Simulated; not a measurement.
# HfCr: a trial structure relaxed, part 3 of 3

Where does HfCr go from the start given, tungsten carbide type (P-6m2, No. 187)?

DFT PBE, scalar-relativistic, plane waves, PAW. Earlier steps stand in the parts before.

### Step 4. Relaxing cell and atoms

input.yaml reads:

```yaml
crystal:
  lattice:
    - [3.0982792683, 0.0, 0.0]
    - [-1.5491396342, 2.6831885544, 0.0]
    - [0.0, 0.0, 4.3596700069]
  atoms:
    - { symbol: Hf, position: [0.0, 0.0, 0.0], spin: -0.17 }
    - { symbol: Cr, position: [0.6666666667, 0.3333333333, 0.5], spin: 2.54 }
basis:
  ecutwfc: 420
kpoints:
  mp_grid: { grid: [24, 24, 14] }
hamiltonian:
  xc: pbe
scf:
  occupations: { method: gaussian, width: 0.1 }
output:
  forces: true
  stress: true
  eigenvalues: true
  populations: true
magnetization:
  spin_polarized: true
relax:
  adjacent_minimum: "off"
  f_tol: 0.01
  max_steps: 80
  cell: { stress_tol: 0.05 }
```

The run is started by

```console
dft run input.yaml --threads 1 --pin off --max-ram 2560MiB --backend cpu --events-out ev --progress --plain --runs-dir out
```

The program printed:

```text
Warning: RAYON_NUM_THREADS=1 ignored (pool sized by the plan → 1); use --threads N
Engine: dft, aarch64-unknown-linux-gnu
Pseudopotentials: kind: paw
Pseudopotential: Hf, paw, valence charge 26, recommended cutoff 420 eV (normal), Hf.paw
Pseudopotential: Cr, paw, valence charge 14, recommended cutoff 420 eV (normal), Cr.paw
Functional definition: PBE
  parameter kappa = 0.804
  parameter beta = 0.06672455060314922
  exchange = pbe_x(kappa = kappa, mu = beta*pi^2/3)
  correlation = pbe_c(beta = beta)
Crystal: 2 atoms, lattice volume = 36.243 Å³
Basis set: ecut = 420 eV, 699 PW (Γ), exchange–correlation on 48×48×60 points (8 copies of the dense FFT grid, shifted against one another)
Bands: 26, of which v1, the nominal top of the filled ones, is band 20 counted from 1 (19 counted from 0)
Symmetry: 12 space group operations
Space group: P-6m2 (ITA 187), of the structure as read, at distance tolerance 3.3e-5 Å
Magnetic group: BNS 187.209 (UNI 1439), of the structure as read, at distance tolerance 3.3e-5 Å
k-points: 488 of 8064 (time reversal used)
Non-local potential: Hf, projectors of the file, l = 0: 3, l = 1: 2, l = 2: 2, l = 3: 3
Non-local potential: Cr, projectors of the file, l = 0: 3, l = 1: 2, l = 2: 3, l = 3: 1
PAW form: soft (Blöchl's): semilocal exchange-correlation on the pseudo side does not see the compensation charge
PAW one-centre angular grid: Hf, 590 points (default); XC on 64 Gauss nodes
PAW one-centre angular grid: Cr, 590 points (default); XC on 64 Gauss nodes
Initial density: superposition of atomic densities (chi_scale 0.1, normalization cell)
Starting moments: Σ|m| = 2.71 μB on 2 of 2 sites
Initial wavefunctions: pseudopotential atomic-orbital guess
Functional: x = pbe(κ = 0.804, μ = 0.2195149727645171), c = pbe(β = 0.06672455060314922)
SCF iter   1: F=—  HF=-19099.056966 eV  |F-HF|=—  |Δ(HF+E_count)|=         —  Δρ=8.03e-2 (↑8.03e-2 ↓5.16e-2)  dr2=6.84e0  dr2_m=9.86e-2  M=2.070 μB ∫|m|=2.374 μB  β_m=0.30  ethr=3.10e-3  ⟨swp⟩=3.8  Hψ=86232  notcnv=0
Mixer restart at iter 1: flushing history
preconditioner: auto → Kerker (q_TF=auto, 2.774 Å⁻¹)  [metal: Δε(μ)=0.003 eV  Ē_g=14.734 eV  σ=0.100 eV  W_gap=0.02  n_scr=20 (ndim 8)  ℏωp=33.8 eV  f_vac=0.000  D(μ)=1.55/eV (n_scr^D=20)]
spin=Collinear: Kerker preconditioning applied to the charge; magnetization (m = ρ↑ − ρ↓) channel mixes plain (no charge-response kernel on spin).
SCF iter   2: F=—  HF=-19098.451066 eV  |F-HF|=—  |Δ(HF+E_count)|=   6.06e-1  Δρ=3.42e-2 (↑3.42e-2 ↓3.09e-2)  dr2=1.87e0  dr2_m=1.60e-2  M=2.097 μB ∫|m|=2.438 μB  β_m=0.42  ethr=3.10e-3  ⟨swp⟩=2.8  Hψ=57499  notcnv=0  defer=944
SCF iter   3: F=—  HF=-19098.153416 eV  |F-HF|=—  |Δ(HF+E_count)|=   2.98e-1  Δρ=1.36e-2 (↑1.36e-2 ↓1.30e-2)  dr2=1.64e-1  dr2_m=1.55e-2  M=2.108 μB ∫|m|=2.510 μB  β_m=0.71  ethr=3.10e-3  ⟨swp⟩=2.1  Hψ=35594  notcnv=0  defer=942
SCF iter   4: F=—  HF=-19098.140176 eV  |F-HF|=—  |Δ(HF+E_count)|=         —  Δρ=1.35e-2 (↑1.35e-2 ↓3.89e-3)  dr2=4.97e-2  dr2_m=2.28e-2  M=2.168 μB ∫|m|=2.700 μB  β_m=0.71  ethr=4.11e-4  ⟨swp⟩=2.8  Hψ=57597  notcnv=0  defer=916
Mixer restart at iter 4: flushing history
SCF iter   5: F=—  HF=-19098.149449 eV  |F-HF|=—  |Δ(HF+E_count)|=   9.27e-3  Δρ=2.48e-3 (↑2.48e-3 ↓1.82e-3)  dr2=4.79e-3  dr2_m=9.01e-4  M=2.152 μB ∫|m|=2.699 μB  β_m=0.78  ethr=1.24e-4  ⟨swp⟩=2.0  Hψ=45072  notcnv=0  defer=915
SCF iter   6: F=—  HF=-19098.147871 eV  |F-HF|=—  |Δ(HF+E_count)|=   1.58e-3  Δρ=3.52e-3 (↑3.52e-3 ↓7.78e-4)  dr2=4.45e-3  dr2_m=1.43e-3  M=2.166 μB ∫|m|=2.739 μB  β_m=0.73  ethr=1.20e-5  ⟨swp⟩=2.0  Hψ=47527  notcnv=0  defer=919
SCF iter   7: F=—  HF=-19098.146354 eV  |F-HF|=—  |Δ(HF+E_count)|=   1.52e-3  Δρ=1.46e-3 (↑1.46e-3 ↓6.56e-4)  dr2=1.49e-3  dr2_m=6.93e-5  M=2.155 μB ∫|m|=2.736 μB  β_m=0.86  ethr=1.11e-5  ⟨swp⟩=2.1  Hψ=44453  notcnv=0  defer=918
SCF iter   8: F=—  HF=-19098.147162 eV  |F-HF|=—  |Δ(HF+E_count)|=   8.08e-4  Δρ=7.66e-4 (↑7.66e-4 ↓4.31e-4)  dr2=7.21e-4  dr2_m=1.26e-5  M=2.156 μB ∫|m|=2.739 μB  β_m=0.93  ethr=3.73e-6  ⟨swp⟩=2.8  Hψ=42421  notcnv=0  defer=918
SCF iter   9: F=—  HF=-19098.147296 eV  |F-HF|=—  |Δ(HF+E_count)|=   1.33e-4  Δρ=3.02e-4 (↑3.02e-4 ↓2.61e-4)  dr2=6.28e-5  dr2_m=1.41e-5  M=2.159 μB ∫|m|=2.745 μB  β_m=0.72  ethr=1.80e-6  ⟨swp⟩=2.0  Hψ=37302  notcnv=0  defer=918
SCF iter  10: F=—  HF=-19098.147208 eV  |F-HF|=—  |Δ(HF+E_count)|=   8.74e-5  Δρ=4.04e-5 (↑3.01e-5 ↓4.04e-5)  dr2=2.47e-6  dr2_m=1.41e-7  M=2.159 μB ∫|m|=2.745 μB  β_m=0.86  ethr=1.57e-7  ⟨swp⟩=2.0  Hψ=44523  notcnv=0  defer=918
SCF iter  11: F=—  HF=-19098.147206 eV  |F-HF|=—  |Δ(HF+E_count)|=   2.56e-6  Δρ=1.08e-5 (↑7.82e-6 ↓1.08e-5)  dr2=1.01e-7  dr2_m=8.05e-9  M=2.159 μB ∫|m|=2.746 μB  β_m=0.93  ethr=6.17e-9  ⟨swp⟩=2.0  Hψ=43888  notcnv=0  defer=918
SCF iter  12: F=—  HF=-19098.147206 eV  |F-HF|=—  |Δ(HF+E_count)|=   9.00e-9  Δρ=5.26e-6 (↑5.26e-6 ↓2.19e-6)  dr2=2.53e-8  dr2_m=1.47e-9  M=2.159 μB ∫|m|=2.746 μB  β_m=0.97  ethr=2.53e-10  ⟨swp⟩=2.0  Hψ=43936  notcnv=0  defer=918
SCF iter  13: F=-19098.147206 eV  HF=-19098.147206 eV  |F-HF|=9.93e-10  |Δ(HF+E_count)|=   1.77e-9  Δρ=7.51e-7 (↑6.77e-7 ↓7.51e-7)  dr2=9.09e-10  dr2_m=9.45e-12  M=2.159 μB ∫|m|=2.746 μB  ethr=6.33e-11  ⟨swp⟩=5.1  Hψ=91735  notcnv=0
SCF 1 converged in 13 iterations: F = -19098.147206 eV  dr2 = 9.09e-10
relax step   1: F+E_penalty+E_count = -19098.14720591 eV  Δ(F+E_penalty+E_count) = +0.000e0 eV  max|allowed force component| = 1.665e-16 eV/Å  Δτ_max = 0.0000 Å  P = +0.234 GPa  Ω = 36.243 Å³  (13 SCF iters, dr2 threshold 1.00e-7 eV, accepted)
[... 16 lines left out ...]
relax step   2: F+E_penalty+E_count = -19098.14801224 eV  Δ(F+E_penalty+E_count) = -8.063e-4 eV  max|allowed force component| = 1.573e-16 eV/Å  Δτ_max = 0.0000 Å  P = +0.073 GPa  Ω = 36.275 Å³  energy of the carried Pulay correction = -1.317e-5 eV  (9 SCF iters, dr2 threshold 2.00e-7 eV, accepted)
[... 13 lines left out ...]
relax step   3: F+E_penalty+E_count = -19098.14804122 eV  Δ(F+E_penalty+E_count) = -2.898e-5 eV  max|allowed force component| = 1.943e-16 eV/Å  Δτ_max = 0.0000 Å  P = -0.089 GPa  Ω = 36.338 Å³  energy of the carried Pulay correction = -3.233e-5 eV  (9 SCF iters, dr2 threshold 6.73e-8 eV, accepted)
[... 13 lines left out ...]
relax step   4: F+E_penalty+E_count = -19098.14806145 eV  Δ(F+E_penalty+E_count) = -2.024e-5 eV  max|allowed force component| = 7.401e-17 eV/Å  Δτ_max = 0.0000 Å  P = +0.012 GPa  Ω = 36.302 Å³  energy of the carried Pulay correction = -2.089e-5 eV  (9 SCF iters, dr2 threshold 2.12e-8 eV, accepted)
[... 13 lines left out ...]
relax step   5: F+E_penalty+E_count = -19098.14808471 eV  Δ(F+E_penalty+E_count) = -2.326e-5 eV  max|allowed force component| = 1.110e-16 eV/Å  Δτ_max = 0.0000 Å  P = +0.014 GPa  Ω = 36.302 Å³  stress off target by 2.59e-2 GPa  SCF on the basis re-selected at this cell (its energy is not comparable with the rows above)  (9 SCF iters)
basis re-selected at this cell: Δ(F+E_penalty+E_count) = -2.326e-5 eV, ΔP = +0.002 GPa vs the last step (what re-selecting the basis moved, of the pressure what is left beyond the Pulay correction that the steps carried, after the strain that the cell walked since its last selection, with what the two solves' SCF thresholds leave and, on support functions, any second-order correction that the steps lacked; it is no measure of the basis error at this ecutwfc). This SCF's stress stands 2.59e-2 GPa from its target on what of the cell is left free (relax.cell.stress_tol is 5.00e-2 GPa) and its largest allowed force component is 1.11e-16 eV/Å (relax.f_tol is 1.00e-2 eV/Å): within both
SCF converged after 9 iterations
Magnetization: 2.1730 μB (21.0865 up, 18.9135 down)
Absolute magnetization: 2.7680 μB (∫|ρ↑−ρ↓|, with the PAW one-centre terms)
Spin contamination: 0.2105 ħ² per cell (⟨S²⟩ above its minimum at these occupations)
Per-site moments (μB) at R_I (Å): [(-0.1515321722768123, 1.166807096858943), (2.323084698035568, 1.166807096858943)]
Free energy (F): -19098.148085 eV
Harris-Foulkes:  -19098.148085 eV  (|F-HF|=3.64e-12)
Internal energy: -19098.138747 eV  (E = F + TS)
E sigma→0 (E₀):  -19098.143416 eV
Entropy (-TS):   -0.009338 eV (-4.669 meV/atom)
Fermi energy:    18.185537 eV
--- Per-component energies (eV) ---
  E_band       = -156.783738
  E_kinetic    = 767.471101
  E_local      = -6613.183497  (includes V_loc(G=0)·N_el)
  E_nonlocal   = -1162.083575
  E_hartree    = 3058.657339
  E_xc         = -439.178919
  E_vxc        = -443.426867  (∫ρ·V_xc dr)
  E_paw        = -8125.914040  (= ΣΔE_a)
  E_vpaw       = 1177.124058  (= ΣTr[D̂ρ^β])
  E_aug_tail   = 0.000373  (compensation charges beyond the density's cutoff)
  E_ewald      = -6583.907530
  E_smearing   = -0.009338  (= −TS)
  E_closure    = 0.000000  (closes the sum)
  Σ components = -19098.148085   (vs F -19098.148085, Δ=0.00e0)
--- Forces (eV/Å), atoms counted from 1 ---
  atom   1  Hf     0.00000000     0.00000000     0.00000000
  atom   2  Cr     0.00000000    -0.00000000     0.00000000
  max |Σ_I F_I| component: 7.40e-17 eV/Å
--- Stress (GPa, compression-positive) ---
        0.007928       0.000000       0.000000
        0.000000       0.007928       0.000000
        0.000000       0.000000       0.025861
  P = ⅓ Tr σ = 0.0139 GPa (0.139 kbar)
--- Band table (eV; the first three rows and the last of 976) ---
  k-point 0 ↑: bands = ["-54.1736", "-43.3918", "-25.5471", "-25.4692", "-25.4692", "-12.1443", "-11.6805", "-11.6805", "6.6163", "6.6273", "6.6394", "6.6394", "6.6625", "6.6625", "6.7240", "10.8705", "14.6617", "17.1799", "17.1799", "17.4473", "17.4473", "18.8298", "19.8912", "20.0155", "20.0155", "23.0950"]
[... 3 lines left out ...]
--- Relaxed structure (4 steps of the walk, 4 accepted, 1 SCFs on fresh bases) ---
  F+E_penalty+E_count = -19098.14808471 eV   max|allowed force component| = 1.110e-16 eV/Å   (the final SCF, on the basis selected at the relaxed cell)
  cell:  # Å, volume = 36.3015 Å³
    - [3.089974624655396, 2.8790034750267616e-11, 0.0]
    - [-1.5449873123526312, 2.6759965219864634, 0.0]
    - [0.0, 0.0, 4.390199015503263]
  atoms:
    - { symbol: Hf, position: [-3.700743415524894e-17, 7.656283679760171e-34, 0.0] }
    - { symbol: Cr, position: [0.6666666666666666, 0.3333333333333334, 0.5] }
--- Löwdin populations: 2 sites ---
  site symbol       q [e]    m [muB]
     0     Hf     25.9831    -0.3376
     1     Cr     13.8592     2.5224
  spilling = 0.003941 (of n_electrons = 40.000000)
```

It took 12 min on 1 thread of Arm Neoverse V1, shared host; peak memory 1 GiB.

The steps of the relaxation:

| step | E - E(step 1) (eV/cell) | largest force component (eV/Å) | pressure (GPa) | volume (Å³) |
| --- | --- | --- | --- | --- |
| 1 | 0.0000 | 0.0000 | 0.23 | 36.24 |
| 2 | -0.0008 | 0.0000 | 0.07 | 36.27 |
| 3 | -0.0008 | 0.0000 | -0.09 | 36.34 |
| 4 | -0.0009 | 0.0000 | 0.01 | 36.30 |
| 5 | -0.0009 | 0.0000 | 0.01 | 36.30 |

Step 1 is the start. Step 5 repeats the geometry before it on a plane-wave basis chosen anew for that cell, so its energy need not be comparable with the rows above.

|  | before | after | change |
| --- | --- | --- | --- |
| a (Å) | 3.098 | 3.090 | -0.3 % |
| b (Å) | 3.098 | 3.090 | -0.3 % |
| c (Å) | 4.360 | 4.390 | +0.7 % |
| volume (Å³/atom) | 18.12 | 18.15 | +0.2 % |
| shortest distance (Å) | 2.820 | 2.829 | +0.3 % |
| space group (0.01 Å) | P-6m2 | P-6m2 | same |

Forces and stress were held to the start's 12 operations: a distortion of lower symmetry was not tested.

By site:

| atom | moment in the atom's sphere (μB) | Löwdin electrons |
| --- | --- | --- |
| Hf1 | -0.15 | 25.98 |
| Cr2 | 2.32 | 13.86 |

The Löwdin counts miss 0.16 of the 40 electrons, which the atomic orbitals do not span, so they are no charges.

### Step 5. Results

This closing draws on all 3 parts. Changes of volume or cell count from the first structure of part 1.

Formation energies count from the elements, computed with the same settings in runs not shown here.

```
                          quantity                                                                       value
                              cell  a = 3.090 Å, b = 3.090 Å, c = 4.390 Å, α = 90.00°, β = 90.00°, γ = 120.00°
                       space group                                                             P-6m2 (No. 187)
                            volume                                                               18.15 Å³/atom
                   gap on the mesh                                                                none (metal)
formation energy from the elements                                                              +0.484 eV/atom
                    largest moment                                                                     2.32 μB
```

What this shows: The space group stayed P-6m2, and from the first guess the volume went from 14.13 to 18.15 Å³/atom. The formation energy of +0.48 eV/atom is positive, so the elements lie lower than this structure; another structure of the compound can lie lower. Spin-orbit coupling is left out for Hf.
